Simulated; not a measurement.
**ZrNb2O4: from a guess to a relaxed structure**

The task: take a trial cell of ZrNb2O4 to zero force and stress.

Method: DFT PBE, scalar-relativistic, plane waves, PAW.

1 further run of the same task is left out (set aside as unsound or not needed).

## 1. The system as given

The structure is trigonal, space group R-3m (No. 166). The conventional cell has a = 5.227 Å, b = 5.227 Å, c = 11.901 Å, α = 90.00°, β = 90.00°, γ = 120.00°. Zr (site symmetry -3m) is surrounded by 6 O at 2.61 Å. Nb (site symmetry 3m) has 4 O at 1.53 to 1.76 Å in its first shell of neighbours. O (site symmetry 2/m) is surrounded by 2 Nb at 1.53 Å. Around O (site symmetry -3m) lie 2 Nb at 1.76 Å.

Coordinates:

```
CELL_PARAMETERS angstrom
2.61352 1.50892 3.96700
-2.61352 1.50892 3.96700
0.00000 -3.01783 3.96700
ATOMIC_POSITIONS crystal
Zr 0.00000 0.00000 0.00000
Nb 0.35249 0.35249 0.35249
Nb 0.64751 0.64751 0.64751
O 0.50000 0.50000 0.00000
O 0.00000 0.50000 0.50000
O 0.50000 0.00000 0.50000
O 0.50000 0.50000 0.50000
```

Recipe of the guess: random cell by space group and Wyckoff sites (R-3m, No. 166). Its size is a rough estimate.

## 2. A first look at the guess

Contents of input.yaml:

```yaml
crystal:
  lattice:
    - [2.61351859, 1.50891566, 3.96699996]
    - [-2.61351859, 1.50891566, 3.96699996]
    - [0.0, -3.01783132, 3.96699996]
  atoms:
    - { symbol: Zr, position: [0.0, 0.0, 0.0] }
    - { symbol: Nb, position: [0.35249148, 0.35249148, 0.35249148] }
    - { symbol: Nb, position: [0.64750852, 0.64750852, 0.64750852] }
    - { symbol: O, position: [0.5, 0.5, 0.0] }
    - { symbol: O, position: [0.0, 0.5, 0.5] }
    - { symbol: O, position: [0.5, 0.0, 0.5] }
    - { symbol: O, position: [0.5, 0.5, 0.5] }
basis:
  ecutwfc: 420
kpoints:
  mp_grid: { grid: [6, 6, 6] }
hamiltonian:
  xc: pbe
scf:
  occupations: { method: gaussian, width: 0.1 }
  lower_state_search: "off"
output:
  forces: true
  stress: true
  eigenvalues: true
```

On the command line:

```console
dft run input.yaml --threads 1 --pin off --max-ram 2560MiB --backend cpu --events-out ev --progress --plain --runs-dir out
```

Log, shortened:

```text
Warning: RAYON_NUM_THREADS=1 ignored (pool sized by the plan → 1); use --threads N
[...]
Pseudopotentials: kind: paw
Pseudopotential: Zr, paw, valence charge 12, recommended cutoff 420 eV (normal), Zr.paw
Pseudopotential: Nb, paw, valence charge 13, recommended cutoff 420 eV (normal), Nb.paw
Pseudopotential: O, paw, valence charge 6, recommended cutoff 420 eV (normal), O.paw
Functional definition: PBE
[...]
Crystal: 7 atoms, lattice volume = 93.865 Å³
Basis set: ecut = 420 eV, 1837 PW (Γ), exchange–correlation on 72×72×72 points (8 copies of the dense FFT grid, shifted against one another)
Bands: 38, of which v1, the nominal top of the filled ones, is band 31 counted from 1 (30 counted from 0)
Symmetry: 12 space group operations
Space group: R-3m (ITA 166), of the structure as read, at distance tolerance 4.5e-5 Å
k-points: 32 of 216
[...]
SCF iter   1: F=—  HF=-15531.622543 eV  |F-HF|=—  |Δ(HF+E_count)|=         —  Δρ=5.51e-2  dr2=7.15e0  ethr=1.77e-3  ⟨swp⟩=6.4  Hψ=5188  notcnv=0
[...]
SCF iter  10: F=-15530.450384 eV  HF=-15530.450384 eV  |F-HF|=6.42e-9  |Δ(HF+E_count)|=   1.07e-9  Δρ=3.40e-6  dr2=1.89e-8  ethr=1.61e-10  ⟨swp⟩=9.8  Hψ=4673  notcnv=0
[...]
SCF converged after 10 iterations
Free energy (F): -15530.450384 eV
[...]
E sigma→0 (E₀):  -15530.433157 eV
Entropy (-TS):   -0.034455 eV (-4.922 meV/atom)
Fermi energy:    14.056623 eV
[...]
--- Forces (eV/Å), atoms counted from 1 ---
  atom   1  Zr     0.00000000     0.00000000     0.00000000
  atom   2  Nb    -0.00000000    -0.00000000     5.62703002
  atom   3  Nb    -0.00000000     0.00000000    -5.62703002
  atom   4  O      0.00000000    -0.00000000    -0.00000000
  atom   5  O      0.00000000    -0.00000000    -0.00000000
  atom   6  O      0.00000000    -0.00000000     0.00000000
  atom   7  O      0.00000000     0.00000000     0.00000000
[...]
--- Stress (GPa, compression-positive) ---
      229.070876       0.000000       0.000000
        0.000000     229.070876      -0.000000
       -0.000000      -0.000000      49.694892
  P = ⅓ Tr σ = 169.2789 GPa (1692.789 kbar)
--- Band table (eV; the first three rows and the last of 32) ---
[...]
```

Wall time 6.3 s (1 thread of AMD EPYC 7B13 (Zen 3), shared host); peak memory 0.44 GiB.

The probe gives pressure 169.3 GPa, largest force 5.63 eV/Å, gap on this mesh none (metal). A cheap, loose relaxation comes first.

## 3. Rough relaxation on the coarse mesh

Changes to input.yaml since step 2:

```diff
@@ -26 +26,9 @@
   eigenvalues: true
+  populations: true
+magnetization:
+  spin_polarized: true
+relax:
+  adjacent_minimum: "off"
+  f_tol: 0.04
+  max_steps: 70
+  cell: { stress_tol: 0.4 }
```

On the command line:

```console
dft run input.yaml --threads 1 --pin off --max-ram 2560MiB --backend cpu --events-out ev --progress --plain --runs-dir out
```

Log:

```text
Warning: RAYON_NUM_THREADS=1 ignored (pool sized by the plan → 1); use --threads N
band count auto-derived: 42 (N_el = 62.0; filled up to band 31; 38 by the electrons, moments and atoms)
Engine: dft, x86_64-unknown-linux-gnu
[... 5 set-up lines as earlier in the session ...]
  parameter kappa = 0.804
  parameter beta = 0.06672455060314922
  exchange = pbe_x(kappa = kappa, mu = beta*pi^2/3)
  correlation = pbe_c(beta = beta)
Crystal: 7 atoms, lattice volume = 93.865 Å³
Basis set: ecut = 420 eV, 1837 PW (Γ), exchange–correlation on 72×72×72 points (8 copies of the dense FFT grid, shifted against one another)
Bands: 42, of which v1, the nominal top of the filled ones, is band 31 counted from 1 (30 counted from 0)
[... 2 set-up lines as earlier in the session ...]
k-points: 32 of 216
Non-local potential: Zr, projectors of the file, l = 0: 3, l = 1: 2, l = 2: 2, l = 3: 2
Non-local potential: Nb, projectors of the file, l = 0: 3, l = 1: 2, l = 2: 2, l = 3: 1
Non-local potential: O, projectors of the file, l = 0: 2, l = 1: 2, l = 2: 1
PAW form: soft (Blöchl's): semilocal exchange-correlation on the pseudo side does not see the compensation charge
PAW one-centre angular grid: Zr, 590 points (default); XC on 64 Gauss nodes
PAW one-centre angular grid: Nb, 590 points (default); XC on 64 Gauss nodes
PAW one-centre angular grid: O, 110 points (default); XC on 64 Gauss nodes
Initial density: superposition of atomic densities (chi_scale 0.1, normalization cell, long waves kept (reshape's long-wave potential 0.02 eV rms))
Initial wavefunctions: pseudopotential atomic-orbital guess
Functional: x = pbe(κ = 0.804, μ = 0.2195149727645171), c = pbe(β = 0.06672455060314922)
SCF iter   1: F=—  HF=-15536.193973 eV  |F-HF|=—  |Δ(HF+E_count)|=         —  Δρ=7.20e-2 (↑7.20e-2 ↓7.20e-2)  dr2=3.07e1  dr2_m=0.00e0  M=0.000 μB ∫|m|=0.000 μB  β_m=0.30  ethr=3.10e-3  ⟨swp⟩=5.9  Hψ=5249  notcnv=0  defer=14
preconditioner: auto → Kerker (q_TF=auto, 2.546 Å⁻¹)  [metal: Δε(μ)=0.017 eV  Ē_g=12.675 eV  σ=0.100 eV  W_gap=0.09  n_scr=26 (ndim 8)  ℏωp=23.6 eV  f_vac=0.000  D(μ)=11.57/eV (n_scr^D=166)]
spin=Collinear: Kerker preconditioning applied to the charge; magnetization (m = ρ↑ − ρ↓) channel mixes plain (no charge-response kernel on spin).
SCF iter   2: F=—  HF=-15531.884677 eV  |F-HF|=—  |Δ(HF+E_count)|=    4.31e0  Δρ=3.94e-2 (↑3.94e-2 ↓3.94e-2)  dr2=8.77e0  dr2_m=0.00e0  M=0.000 μB ∫|m|=0.000 μB  β_m=0.46  ethr=3.10e-3  ⟨swp⟩=2.9  Hψ=2611  notcnv=0  defer=115
SCF iter   3: F=—  HF=-15527.017532 eV  |F-HF|=—  |Δ(HF+E_count)|=    4.87e0  Δρ=5.26e-2 (↑5.26e-2 ↓4.23e-2)  dr2=8.20e-1  dr2_m=1.81e0  M=5.794 μB ∫|m|=5.794 μB  ethr=3.10e-3  ⟨swp⟩=2.9  Hψ=2557  notcnv=0  defer=125
Mixer restart at iter 3: flushing history
SCF iter   4: F=—  HF=-15530.265109 eV  |F-HF|=—  |Δ(HF+E_count)|=         —  Δρ=2.28e-2 (↑1.74e-2 ↓2.28e-2)  dr2=7.28e-1  dr2_m=2.21e-1  M=3.759 μB ∫|m|=3.762 μB  β_m=0.46  ethr=1.32e-3  ⟨swp⟩=4.1  Hψ=6253  notcnv=0  defer=251
SCF iter   5: F=—  HF=-15530.299023 eV  |F-HF|=—  |Δ(HF+E_count)|=   3.39e-2  Δρ=1.58e-2 (↑1.20e-2 ↓1.58e-2)  dr2=2.31e-1  dr2_m=1.22e-1  M=3.350 μB ∫|m|=3.354 μB  β_m=0.73  ethr=1.17e-3  ⟨swp⟩=2.1  Hψ=3533  notcnv=0  defer=243
SCF iter   6: F=—  HF=-15530.488188 eV  |F-HF|=—  |Δ(HF+E_count)|=   1.89e-1  Δρ=4.12e-3 (↑3.90e-3 ↓4.12e-3)  dr2=3.02e-2  dr2_m=9.31e-3  M=2.633 μB ∫|m|=2.708 μB  β_m=0.79  ethr=3.73e-4  ⟨swp⟩=2.3  Hψ=4720  notcnv=0  defer=251
SCF iter   7: F=—  HF=-15530.527819 eV  |F-HF|=—  |Δ(HF+E_count)|=   3.96e-2  Δρ=2.85e-3 (↑2.85e-3 ↓2.25e-3)  dr2=1.18e-2  dr2_m=4.00e-3  M=2.392 μB ∫|m|=2.506 μB  β_m=0.90  ethr=4.88e-5  ⟨swp⟩=2.0  Hψ=3852  notcnv=0  defer=253
SCF iter   8: F=—  HF=-15530.546927 eV  |F-HF|=—  |Δ(HF+E_count)|=   1.91e-2  Δρ=1.21e-3 (↑1.21e-3 ↓1.11e-3)  dr2=1.62e-3  dr2_m=8.76e-4  M=2.245 μB ∫|m|=2.365 μB  β_m=0.95  ethr=1.90e-5  ⟨swp⟩=2.2  Hψ=4215  notcnv=0  defer=253
SCF iter   9: F=—  HF=-15530.553112 eV  |F-HF|=—  |Δ(HF+E_count)|=   6.19e-3  Δρ=6.78e-4 (↑6.78e-4 ↓6.16e-4)  dr2=5.97e-4  dr2_m=1.97e-4  M=2.127 μB ∫|m|=2.255 μB  β_m=0.96  ethr=2.61e-6  ⟨swp⟩=2.7  Hψ=4524  notcnv=0  defer=252
SCF iter  10: F=—  HF=-15530.554050 eV  |F-HF|=—  |Δ(HF+E_count)|=   9.38e-4  Δρ=4.44e-4 (↑4.44e-4 ↓2.87e-4)  dr2=2.71e-4  dr2_m=6.88e-5  M=2.086 μB ∫|m|=2.216 μB  β_m=0.98  ethr=9.64e-7  ⟨swp⟩=2.2  Hψ=3911  notcnv=0  defer=248
SCF iter  11: F=—  HF=-15530.554363 eV  |F-HF|=—  |Δ(HF+E_count)|=   3.13e-4  Δρ=1.40e-4 (↑1.40e-4 ↓1.01e-4)  dr2=2.22e-5  dr2_m=9.07e-6  M=2.062 μB ∫|m|=2.191 μB  β_m=0.99  ethr=4.37e-7  ⟨swp⟩=2.2  Hψ=3876  notcnv=0  defer=244
SCF iter  12: F=—  HF=-15530.554352 eV  |F-HF|=—  |Δ(HF+E_count)|=   1.13e-5  Δρ=7.21e-5 (↑7.21e-5 ↓5.08e-5)  dr2=1.01e-5  dr2_m=1.36e-6  M=2.049 μB ∫|m|=2.177 μB  β_m=0.93  ethr=3.58e-8  ⟨swp⟩=2.7  Hψ=4554  notcnv=0  defer=249
SCF iter  13: F=—  HF=-15530.554355 eV  |F-HF|=—  |Δ(HF+E_count)|=   3.97e-6  Δρ=2.33e-5 (↑2.33e-5 ↓1.88e-5)  dr2=7.39e-7  dr2_m=2.05e-7  M=2.046 μB ∫|m|=2.174 μB  β_m=0.97  ethr=1.63e-8  ⟨swp⟩=2.0  Hψ=3794  notcnv=0  defer=251
iter 14 did not close the SCF: its close was put off for a magnetic moment that had not settled (scf_convergence_deferred on its scf_iter line)
SCF iter  14: F=-15530.554357 eV  HF=-15530.554357 eV  |F-HF|=4.49e-8  |Δ(HF+E_count)|=   1.02e-6  Δρ=6.05e-6 (↑5.87e-6 ↓6.05e-6)  dr2=4.30e-8  dr2_m=2.32e-8  M=2.043 μB ∫|m|=2.171 μB  β_m=0.98  ethr=1.61e-10  ⟨swp⟩=10.0  Hψ=13640  notcnv=0
iter 15 did not close the SCF: its close was put off for a magnetic moment that had not settled (scf_convergence_deferred on its scf_iter line)
SCF iter  15: F=-15530.554357 eV  HF=-15530.554357 eV  |F-HF|=3.35e-9  |Δ(HF+E_count)|=   8.25e-8  Δρ=2.37e-6 (↑2.37e-6 ↓1.51e-6)  dr2=6.71e-9  dr2_m=2.46e-9  M=2.043 μB ∫|m|=2.171 μB  β_m=0.99  ethr=6.94e-11  ⟨swp⟩=2.0  Hψ=7938  notcnv=0
SCF iter  16: F=-15530.554357 eV  HF=-15530.554357 eV  |F-HF|=7.46e-10  |Δ(HF+E_count)|=   1.47e-8  Δρ=6.02e-7 (↑6.02e-7 ↓5.12e-7)  dr2=2.93e-10  dr2_m=1.97e-10  M=2.043 μB ∫|m|=2.171 μB  ethr=1.08e-11  ⟨swp⟩=1.6  Hψ=7419  notcnv=0
SCF 1 converged in 16 iterations: F = -15530.554357 eV  dr2 = 2.93e-10
relax step   1: F+E_penalty+E_count = -15530.55435661 eV  Δ(F+E_penalty+E_count) = +0.000e0 eV  max|allowed force component| = 5.939e0 eV/Å  Δτ_max = 0.0000 Å  P = +169.850 GPa  Ω = 93.865 Å³  (16 SCF iters, dr2 threshold 1.00e-7 eV, accepted)
[... from here on, the SCF cycles and remarks between the steps are left out ...]
relax step   2: F+E_penalty+E_count = -15541.85799958 eV  Δ(F+E_penalty+E_count) = -1.130e1 eV  max|allowed force component| = 2.733e0 eV/Å  Δτ_max = 0.0213 Å  P = +106.983 GPa  Ω = 104.690 Å³  energy of the carried Pulay correction = -2.738e-2 eV  (11 SCF iters, dr2 threshold 7.00e-7 eV, accepted)
relax step   3: F+E_penalty+E_count = -15549.10209153 eV  Δ(F+E_penalty+E_count) = -7.244e0 eV  max|allowed force component| = 8.435e-1 eV/Å  Δτ_max = 0.0181 Å  P = +61.710 GPa  Ω = 116.867 Å³  energy of the carried Pulay correction = -5.485e-2 eV  (12 SCF iters, dr2 threshold 7.00e-7 eV, accepted)
relax step   4: F+E_penalty+E_count = -15553.20476372 eV  Δ(F+E_penalty+E_count) = -4.103e0 eV  max|allowed force component| = 3.202e-3 eV/Å  Δτ_max = 0.0102 Å  P = +29.068 GPa  Ω = 130.230 Å³  energy of the carried Pulay correction = -8.161e-2 eV  (12 SCF iters, dr2 threshold 7.00e-7 eV, accepted)
relax step   5: F+E_penalty+E_count = -15554.80758106 eV  Δ(F+E_penalty+E_count) = -1.603e0 eV  max|allowed force component| = 1.484e-1 eV/Å  Δτ_max = 0.0025 Å  P = +5.250 GPa  Ω = 144.251 Å³  energy of the carried Pulay correction = -1.065e-1 eV  (14 SCF iters, dr2 threshold 7.00e-7 eV, accepted)
relax step   6: F+E_penalty+E_count = -15554.89916908 eV  Δ(F+E_penalty+E_count) = -9.159e-2 eV  max|allowed force component| = 2.613e-1 eV/Å  Δτ_max = 0.0286 Å  P = +0.361 GPa  Ω = 146.356 Å³  energy of the carried Pulay correction = -1.100e-1 eV  (11 SCF iters, dr2 threshold 7.00e-7 eV, accepted)
relax step   7: F+E_penalty+E_count = -15554.96245198 eV  Δ(F+E_penalty+E_count) = -6.328e-2 eV  max|allowed force component| = 5.541e-1 eV/Å  Δτ_max = 0.0684 Å  P = -2.143 GPa  Ω = 144.254 Å³  energy of the carried Pulay correction = -1.066e-1 eV  (12 SCF iters, dr2 threshold 7.00e-7 eV, accepted)
relax step   8: F+E_penalty+E_count = -15555.07604268 eV  Δ(F+E_penalty+E_count) = -1.136e-1 eV  max|allowed force component| = 9.792e-1 eV/Å  Δτ_max = 0.0870 Å  P = -2.842 GPa  Ω = 139.313 Å³  energy of the carried Pulay correction = -9.810e-2 eV  (11 SCF iters, dr2 threshold 7.00e-7 eV, accepted)
relax step   9: F+E_penalty+E_count = -15555.17994696 eV  Δ(F+E_penalty+E_count) = -1.039e-1 eV  max|allowed force component| = 1.396e0 eV/Å  Δτ_max = 0.0910 Å  P = -3.465 GPa  Ω = 133.973 Å³  energy of the carried Pulay correction = -8.856e-2 eV  (13 SCF iters, dr2 threshold 7.00e-7 eV, accepted)
relax step  10: F+E_penalty+E_count = -15555.34256121 eV  Δ(F+E_penalty+E_count) = -1.626e-1 eV  max|allowed force component| = 1.307e0 eV/Å  Δτ_max = 0.1128 Å  P = -0.162 GPa  Ω = 125.822 Å³  energy of the carried Pulay correction = -7.314e-2 eV  (12 SCF iters, dr2 threshold 7.00e-7 eV, accepted)
relax step  11: F+E_penalty+E_count = -15555.41636413 eV  Δ(F+E_penalty+E_count) = -7.380e-2 eV  max|allowed force component| = 1.888e-1 eV/Å  Δτ_max = 0.0675 Å  P = -0.684 GPa  Ω = 123.975 Å³  energy of the carried Pulay correction = -6.949e-2 eV  (10 SCF iters, dr2 threshold 7.00e-7 eV, accepted)
relax step  12: F+E_penalty+E_count = -15555.41850426 eV  Δ(F+E_penalty+E_count) = -2.140e-3 eV  max|allowed force component| = 8.867e-3 eV/Å  Δτ_max = 0.0055 Å  P = +0.075 GPa  Ω = 123.664 Å³  energy of the carried Pulay correction = -6.887e-2 eV  (8 SCF iters, dr2 threshold 7.00e-7 eV, accepted)
relax step  13: F+E_penalty+E_count = -15556.62163519 eV  Δ(F+E_penalty+E_count) = -1.203e0 eV  max|allowed force component| = 4.358e-2 eV/Å  Δτ_max = 0.0000 Å  P = +9.357 GPa  Ω = 123.664 Å³  stress off target by 1.32e1 GPa  SCF on the basis re-selected at this cell (its energy is not comparable with the rows above)  (10 SCF iters)
relax step  14: F+E_penalty+E_count = -15556.89667561 eV  Δ(F+E_penalty+E_count) = -2.750e-1 eV  max|allowed force component| = 1.510e-2 eV/Å  Δτ_max = 0.0335 Å  P = +2.604 GPa  Ω = 130.592 Å³  energy of the carried Pulay correction = -2.079e-2 eV  (11 SCF iters, dr2 threshold 7.00e-7 eV, accepted)
relax step  15: F+E_penalty+E_count = -15556.91141401 eV  Δ(F+E_penalty+E_count) = -1.474e-2 eV  max|allowed force component| = 2.431e-2 eV/Å  Δτ_max = 0.0301 Å  P = +0.109 GPa  Ω = 134.681 Å³  energy of the carried Pulay correction = -3.785e-2 eV  (11 SCF iters, dr2 threshold 7.00e-7 eV, accepted)
relax step  16: F+E_penalty+E_count = -15556.95294674 eV  Δ(F+E_penalty+E_count) = -4.153e-2 eV  max|allowed force component| = 2.216e-2 eV/Å  Δτ_max = 0.0000 Å  P = +0.217 GPa  Ω = 134.681 Å³  stress off target by 2.49e-1 GPa  SCF on the basis re-selected at this cell (its energy is not comparable with the rows above)  (8 SCF iters)
basis re-selected at this cell: Δ(F+E_penalty+E_count) = -4.153e-2 eV, ΔP = +0.108 GPa vs the last step (what re-selecting the basis moved, of the pressure what is left beyond the Pulay correction that the steps carried, after the strain that the cell walked since its last selection, with what the two solves' SCF thresholds leave and, on support functions, any second-order correction that the steps lacked; it is no measure of the basis error at this ecutwfc). This SCF's stress stands 2.49e-1 GPa from its target on what of the cell is left free (relax.cell.stress_tol is 4.00e-1 GPa) and its largest allowed force component is 2.22e-2 eV/Å (relax.f_tol is 4.00e-2 eV/Å): within both. The SCF that opened basis_selection 3 on the relax_step rows held site moments apart from the step before it or from the last such SCF, and the relaxation stands in the state that it held: that need not be the state that the run set out in. Its row bears moments_apart
SCF converged after 8 iterations
Magnetization: 2.2460 μB (32.1230 up, 29.8770 down)
Absolute magnetization: 2.2488 μB (∫|ρ↑−ρ↓|, with the PAW one-centre terms)
Spin contamination: 0.0764 ħ² per cell (⟨S²⟩ above its minimum at these occupations)
Per-site moments (μB) at R_I (Å): [(1.2929844743512338, 1.3659763157255467), (0.032615722973062984, 0.7722569937441887), (0.03261572297306294, 0.7722569937441887), (0.017724091743390305, 0.7897118418147452), (0.017724091743390374, 0.7897118418147452), (0.017724091743390187, 0.7897118418147452), (0.0038733616995847253, 0.7722569937441887)]
Free energy (F): -15556.952947 eV
Harris-Foulkes:  -15556.952947 eV  (|F-HF|=1.07e-9)
Internal energy: -15556.916983 eV  (E = F + TS)
E sigma→0 (E₀):  -15556.934965 eV
Entropy (-TS):   -0.035964 eV (-5.138 meV/atom)
Fermi energy:    8.526743 eV
--- Per-component energies (eV) ---
  E_band       = -656.609178
  E_kinetic    = 1813.230395
  E_local      = -5354.791491  (includes V_loc(G=0)·N_el)
  E_nonlocal   = 510.250260
  E_hartree    = 1897.529498
  E_xc         = -800.577927
  E_vxc        = -983.409421  (∫ρ·V_xc dr)
  E_paw        = -9731.989023  (= ΣΔE_a)
  E_vpaw       = -436.956406  (= ΣTr[D̂ρ^β])
  E_aug_tail   = 0.009852  (compensation charges beyond the density's cutoff)
  E_ewald      = -3890.578546
  E_smearing   = -0.035964  (= −TS)
  E_closure    = 0.000000  (closes the sum)
  Σ components = -15556.952947   (vs F -15556.952947, Δ=0.00e0)
--- Forces (eV/Å), atoms counted from 1 ---
  atom   1  Zr     0.00000000     0.00000000     0.00000000
  atom   2  Nb     0.00000000    -0.00000000     0.02215880
  atom   3  Nb    -0.00000000     0.00000000    -0.02215880
  atom   4  O      0.00000000     0.00000000     0.00000000
  atom   5  O     -0.00000000     0.00000000     0.00000000
  atom   6  O     -0.00000000    -0.00000000     0.00000000
  atom   7  O     -0.00000000     0.00000000     0.00000000
  max |Σ_I F_I| component: 2.89e-18 eV/Å
--- Stress (GPa, compression-positive) ---
        0.249267       0.000000      -0.000000
       -0.000000       0.249267      -0.000000
       -0.000000      -0.000000       0.152319
  P = ⅓ Tr σ = 0.2170 GPa (2.170 kbar)
--- Band table (eV; the first three rows and the last of 64) ---
  k-point 0 ↑: bands = ["-48.1682", "-48.1588", "-41.8323", "-24.6292", "-24.6292", "-24.4434", "-24.4434", "-24.3617", "-24.2128", "-19.9903", "-19.9903", "-19.7014", "-11.5192", "-10.6291", "-10.6291", "-10.3466", "0.8565", "1.1660", "1.1660", "1.6585", "1.6585", "2.2892", "3.7122", "3.7122", "3.8969", "4.2212", "5.6823", "5.6823", "5.9979", "7.0604", "7.0604", "7.7659", "7.7659", "8.0798", "9.3793", "9.3793", "9.9921", "9.9921", "11.0508", "11.2411", "11.2411", "11.7239"]
[... 3 lines left out ...]
--- Relaxed structure (14 steps of the walk, 14 accepted, 2 SCFs on fresh bases) ---
  F+E_penalty+E_count = -15556.95294674 eV   max|allowed force component| = 2.216e-2 eV/Å   (the final SCF, on the basis selected at the relaxed cell)
  cell:  # Å, volume = 134.6806 Å³
    - [3.311457735092235, 1.9118710147655702, 3.545486795314093]
    - [-3.311457735092235, 1.9118710147655702, 3.545486795314093]
    - [-6.1355814457010274e-33, -3.8237420295311404, 3.545486795314093]
  atoms:
    - { symbol: Zr, position: [2.759082224597545e-19, 2.7590822245977315e-19, 2.7590822245976376e-19] }
    - { symbol: Nb, position: [0.3239886109925349, 0.3239886109925349, 0.3239886109925349] }
    - { symbol: Nb, position: [0.676011389007465, 0.676011389007465, 0.676011389007465] }
    - { symbol: O, position: [0.4999999999999999, 0.4999999999999999, -5.551115123125783e-17] }
    - { symbol: O, position: [0.0, 0.4999999999999999, 0.4999999999999999] }
    - { symbol: O, position: [0.4999999999999999, 0.0, 0.4999999999999999] }
    - { symbol: O, position: [0.49999999999999994, 0.49999999999999994, 0.49999999999999994] }
--- Löwdin populations: 7 sites ---
  site symbol       q [e]    m [muB]
     0     Zr     11.7420     1.8420
     1     Nb     11.8554     0.1359
     2     Nb     11.8554     0.1359
     3      O      6.5599     0.0221
     4      O      6.5599     0.0221
     5      O      6.5599     0.0221
     6      O      6.4806     0.0095
  spilling = 0.006239 (of n_electrons = 62.000000)
```

Wall time 4.5 min (1 thread of AMD EPYC 7B13 (Zen 3), shared host); peak memory 0.62 GiB.

The steps of the relaxation:

| step | E - E(step 1) (eV/cell) | largest force component (eV/Å) | pressure (GPa) | volume (Å³) |
| --- | --- | --- | --- | --- |
| 1 | 0.0000 | 5.9387 | 169.85 | 93.87 |
| 2 | -11.3036 | 2.7335 | 106.98 | 104.69 |
| 3 | -18.5477 | 0.8435 | 61.71 | 116.87 |
| 4 | -22.6504 | 0.0032 | 29.07 | 130.23 |
| 5 | -24.2532 | 0.1484 | 5.25 | 144.25 |
| 6 | -24.3448 | 0.2613 | 0.36 | 146.36 |
| 7 | -24.4081 | 0.5541 | -2.14 | 144.25 |
| 8 | -24.5217 | 0.9792 | -2.84 | 139.31 |
| 9 | -24.6256 | 1.3959 | -3.47 | 133.97 |
| 10 | -24.7882 | 1.3066 | -0.16 | 125.82 |
| 11 | -24.8620 | 0.1888 | -0.68 | 123.98 |
| 12 | -24.8641 | 0.0089 | 0.08 | 123.66 |
| 13 | -26.0673 | 0.0436 | 9.36 | 123.66 |
| 14 | -26.3423 | 0.0151 | 2.60 | 130.59 |
| 15 | -26.3571 | 0.0243 | 0.11 | 134.68 |
| 16 | -26.3986 | 0.0222 | 0.22 | 134.68 |

Step 1 is the start. Steps 13, 16 each repeat the geometry before them on a plane-wave basis chosen anew, so the energy can jump there without any move.

Lengths and angles in the start's conventional setting:

|  | before | after | change |
| --- | --- | --- | --- |
| a (Å) | 5.227 | 6.623 | +26.7 % |
| b (Å) | 5.227 | 6.623 | +26.7 % |
| c (Å) | 11.901 | 10.636 | -10.6 % |
| volume (Å³/atom) | 13.41 | 19.24 | +43.5 % |
| shortest distance (Å) | 1.526 | 1.872 | +22.7 % |
| space group (0.01 Å) | R-3m | R-3m | same |

Forces and stress were held to the start's 12 operations: a distortion of lower symmetry was not tested.

By site:

| atom | moment in the atom's sphere (μB) | Löwdin electrons |
| --- | --- | --- |
| Zr1 | 1.29 | 11.74 |
| Nb2 | 0.03 | 11.86 |
| Nb3 | 0.03 | 11.86 |
| O4 | 0.02 | 6.56 |
| O5 | 0.02 | 6.56 |
| O6 | 0.02 | 6.56 |
| O7 | 0.00 | 6.48 |

The Löwdin counts miss 0.39 of the 62 electrons, which the atomic orbitals do not span, so they are no charges.

(Part 1 of 2 ends here.)
